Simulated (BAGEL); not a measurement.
# GeH3S (SMILES [SH][GeH2]) at NEVPT2(13,11)/def2-TZVP (density fitting with cc-pvqz-jkfit)

Aim: the vertical doublet–quartet gap of GeH3S at NEVPT2(13,11)/def2-TZVP (density fitting with cc-pvqz-jkfit), from 2 runs. 

The calculation is run with BAGEL 1.2.2.

2 further runs of the same task are left out: 1 that didn't finish, 1 set aside as unsound or not needed.

**1. The molecule**

GeH3S has 5 atoms, charge 0, and is taken as a doublet. SMILES: `[SH][GeH2]`. The shape is that of a PBE0-D4/def2-TZVP optimisation. This is one conformer, not always the lowest.

Bond lengths: S1–Ge2 2.220 Å, S1–H3 1.343 Å, Ge2–H4 1.550 Å, Ge2–H5 1.545 Å. Angles: S1–Ge2–H4 109.5°, S1–Ge2–H5 104.6°, Ge2–S1–H3 94.4°, H4–Ge2–H5 110.8°.

**2. A single-point energy at NEVPT2(13,11)/def2-TZVP (density fitting with cc-pvqz-jkfit)**

Contents of job.json:

```json
{ "bagel": [

{
  "title": "molecule",
  "basis": "def2-tzvp.json",
  "df_basis": "cc-pvqz-jkfit",
  "angstrom": true,
  "geometry": [
    { "atom": "S", "xyz": [       1.138600,      -0.803200,       0.659500 ] },
    { "atom": "Ge", "xyz": [      -0.389500,       0.679300,       0.030100 ] },
    { "atom": "H", "xyz": [       0.246200,      -1.778900,       0.894600 ] },
    { "atom": "H", "xyz": [      -1.364100,       0.019600,      -0.978800 ] },
    { "atom": "H", "xyz": [       0.418600,       1.809400,      -0.646900 ] }
  ]
},

{
  "title": "hf",
  "charge": 1
},

{
  "title": "casscf",
  "nstate": 1,
  "nact": 11,
  "nclosed": 19,
  "nspin": 1,
  "maxiter": 200,
  "natocc": true
},

{
  "title": "nevpt2",
  "nstate": 1,
  "nact": 11,
  "nclosed": 19,
  "nspin": 1,
  "maxiter": 200,
  "natocc": true,
  "ncore": 14
}

]}
```

The basis set def2-TZVP is read from a file made from the Basis Set Exchange's data (not shown).

The run is started by

```
BAGEL_NUM_THREADS=1 BAGEL job.json > job.out
```

The program printed:

```text
* using 1 threads per process

  ===============================================================
  ===============================================================

  *** Geometry ***

  { "atom" : "S", "xyz" : [      2.151642,     -1.517828,      1.246274 ] },
  { "atom" : "Ge", "xyz" : [     -0.736048,      1.283691,      0.056881 ] },
  { "atom" : "H", "xyz" : [      0.465251,     -3.361634,      1.690549 ] },
  { "atom" : "H", "xyz" : [     -2.577775,      0.037039,     -1.849664 ] },
  { "atom" : "H", "xyz" : [      0.791039,      3.419270,     -1.222464 ] },

  Number of auxiliary basis functions:      519

  Since a DF basis is specified, we compute 2- and 3-index integrals:
    o Being stored without compression. Storage requirement is 0.044 GB

  Number of basis functions:      103
  Number of electrons      :       51

    * METHOD: MOLECULE                             0.31

  *** RHF ***

  === Nuclear Repulsion ===
   162.5950286824

      * DIIS with orbital gradients will be used.

  === RHF iteration (def2-tzvp.json) ===
      0      -2474.26601446          0.01059884           0.10
      1      -2474.33338590          0.00567287           0.09
      2      -2474.34962179          0.00140121           0.09
      3      -2474.35113378          0.00048691           0.09
      4      -2474.35129556          0.00016235           0.09
      5      -2474.35132986          0.00006074           0.09
[... 9 lines of this table left out ...]
     15      -2474.35133872          0.00000001           0.09
     16      -2474.35133872          0.00000001           0.09
    * SCF iteration converged.

    * Permanent dipole moment:
           (    0.889796,    -0.273904,    -0.045106) a.u.

    * METHOD: HF                                   1.82

  ---------------------------
      CASSCF calculation
  ---------------------------

    * nstate   :      1
    * nclosed  :     19
    * nact     :     11
    * nvirt    :     73
  === CASSCF iteration (def2-tzvp.json) ===

    * Using the second-order algorithm

      0  0     -2474.65361013     6.57e-03      3.79

      1  0     -2474.69121752     1.17e-03      5.14

      2  0     -2474.70768150     4.68e-04      4.95

[... 113 lines of this table left out ...]

     60  0     -2474.71112427     9.59e-09      4.83

    * Second-order optimization converged. *

     guess   0:   closed 111111.....          open ......1....

  === FCI iteration ===

      0  0     -2474.64353278     7.50e-04      0.20
      1  0     -2474.70552197     2.56e-04      0.20
      2  0     -2474.71045681     9.48e-05      0.21
      3  0     -2474.71105596     3.02e-05      0.20
      4  0     -2474.71111296     1.12e-05      0.20
      5  0     -2474.71112185     5.03e-06      0.20
[... 11 lines of this table left out ...]
     17  0     -2474.71112427     1.21e-10      0.21
     18  0 *   -2474.71112427     4.84e-11      0.20

     * ci vector, state   0, <S^2> = 0.7500
       222222a....    -0.9720205376

    * METHOD: CASSCF                             307.66

    * freezing 14 orbitals

  === DF-NEVPT2 calculation ===

    * Third and fourth order RDM ( 1, 1) evaluation
      will be done with 2 passes
    * 3-index integral transformation done
    * assembly done

      NEVPT2 correlation energy:   -0.3331406519      0.62

          (+0)     -0.1029029815
          (+0)'    -0.0073302355
          (+1)     -0.0032126984
          (+1)'    -0.0005379725
          (+2)     -0.0001799570
          (-1)     -0.0220821543
          (-1)'    -0.0765645531
          (-2)     -0.1203300996

      NEVPT2 total energy:       -2475.0442649226

    * METHOD: NEVPT2                             617.14

  ===============================================================
```

Wall time 15 min (1 thread of Intel Xeon Platinum 8488C (Sapphire Rapids), shared host); peak memory 9.8 GiB.

**3. The quartet**

Contents of input.json:

```json
{ "bagel": [

{
  "title": "molecule",
  "basis": "def2-tzvp.json",
  "df_basis": "cc-pvqz-jkfit",
  "angstrom": true,
  "geometry": [
    { "atom": "S", "xyz": [       1.138600,      -0.803200,       0.659500 ] },
    { "atom": "Ge", "xyz": [      -0.389500,       0.679300,       0.030100 ] },
    { "atom": "H", "xyz": [       0.246200,      -1.778900,       0.894600 ] },
    { "atom": "H", "xyz": [      -1.364100,       0.019600,      -0.978800 ] },
    { "atom": "H", "xyz": [       0.418600,       1.809400,      -0.646900 ] }
  ]
},

{ "title": "hf", "charge": 1 },

{ "title": "casscf", "nstate": 1, "nact": 11, "nclosed": 19, "nspin": 3, "maxiter": 200, "natocc": true },

{ "title": "nevpt2", "nstate": 1, "nact": 11, "nclosed": 19, "nspin": 3, "maxiter": 200, "natocc": true, "ncore": 14 }

]}
```

The basis set def2-TZVP is read from a file made from the Basis Set Exchange's data (not shown).

The run is started by

```
BAGEL_NUM_THREADS=1 BAGEL input.json > input.out
```

The program printed:

```text
* using 1 threads per process

  ===============================================================
  ===============================================================

  *** Geometry ***

  { "atom" : "S", "xyz" : [      2.151642,     -1.517828,      1.246274 ] },
  { "atom" : "Ge", "xyz" : [     -0.736048,      1.283691,      0.056881 ] },
  { "atom" : "H", "xyz" : [      0.465251,     -3.361634,      1.690549 ] },
  { "atom" : "H", "xyz" : [     -2.577775,      0.037039,     -1.849664 ] },
  { "atom" : "H", "xyz" : [      0.791039,      3.419270,     -1.222464 ] },

  Number of auxiliary basis functions:      519

  Since a DF basis is specified, we compute 2- and 3-index integrals:
    o Being stored without compression. Storage requirement is 0.044 GB

  Number of basis functions:      103
  Number of electrons      :       51

    * METHOD: MOLECULE                             0.38

  *** RHF ***

  === Nuclear Repulsion ===
   162.5950286824

      * DIIS with orbital gradients will be used.

  === RHF iteration (def2-tzvp.json) ===
      0      -2474.26601446          0.01059884           0.10
      1      -2474.33338590          0.00567287           0.09
      2      -2474.34962179          0.00140121           0.09
      3      -2474.35113378          0.00048691           0.09
      4      -2474.35129556          0.00016235           0.09
      5      -2474.35132986          0.00006074           0.09
[... 9 lines of this table left out ...]
     15      -2474.35133872          0.00000001           0.10
     16      -2474.35133872          0.00000001           0.10
    * SCF iteration converged.

    * Permanent dipole moment:
           (    0.889796,    -0.273904,    -0.045106) a.u.

    * METHOD: HF                                   1.87

  ---------------------------
      CASSCF calculation
  ---------------------------

    * nstate   :      1
    * nclosed  :     19
    * nact     :     11
    * nvirt    :     73
  === CASSCF iteration (def2-tzvp.json) ===

    * Using the second-order algorithm

      0  0     -2474.42723014     7.75e-03      3.04

      1  0     -2474.46585696     1.28e-03      3.67

      2  0     -2474.48122854     5.53e-04      3.11

[... 165 lines of this table left out ...]

     86  0     -2474.48584334     9.24e-09      3.25

    * Second-order optimization converged. *

     guess   0:   closed 11111......          open .....111...

  === FCI iteration ===

      0  0     -2474.43520404     8.89e-04      0.10
      1  0     -2474.48290623     2.53e-04      0.10
      2  0     -2474.48553504     8.02e-05      0.10
      3  0     -2474.48579447     2.99e-05      0.10
      4  0     -2474.48583301     1.27e-05      0.10
      5  0     -2474.48584060     5.79e-06      0.10
[... 12 lines of this table left out ...]
     18  0     -2474.48584334     2.86e-09      0.10
     19  0     -2474.48584334     1.46e-09      0.10
    ** throwing out 1 trial vectors **
     20  0     -2474.48584334     6.92e-10      0.10
    ** throwing out 1 trial vectors **
     21  0     -2474.48584334     3.08e-10      0.10
    ** throwing out 1 trial vectors **
     22  0     -2474.48584334     1.31e-10      0.10
    ** throwing out 1 trial vectors **
     23  0 *   -2474.48584334     5.70e-11      0.10

     * ci vector, state   0, <S^2> = 3.7500
       22222aaa...    -0.9775886042
       2222.aaa..2    -0.0516565053
       2222.aaa2..    -0.0506238966

    * METHOD: CASSCF                             293.83

    * freezing 14 orbitals

  === DF-NEVPT2 calculation ===

    * 3-index integral transformation done
    * assembly done

      NEVPT2 correlation energy:   -0.3310884020      1.56

          (+0)     -0.1030637120
          (+0)'    -0.0070320446
          (+1)     -0.0031419318
          (+1)'    -0.0004759445
          (+2)     -0.0001559149
          (-1)     -0.0221438816
          (-1)'    -0.0737332230
          (-2)     -0.1213417495

      NEVPT2 total energy:       -2474.8169317395

    * METHOD: NEVPT2                             634.86

  ===============================================================
```

Run time: 16 min. Hardware: 1 thread of Intel Xeon Platinum 8488C (Sapphire Rapids), shared host; peak memory 9.7 GiB.

**4. Outcome**

Level: NEVPT2(13,11)/def2-TZVP (density fitting with cc-pvqz-jkfit), 14 core orbitals frozen.

```
                                        quantity           value
                           doublet: total energy  -2475.04426 Eh
                           quartet: total energy  -2474.81693 Eh
vertical energy of the quartet above the doublet        6.186 eV
```

**Reading.** At this shape the quartet lies 6.19 eV (143 kcal/mol) above the doublet.
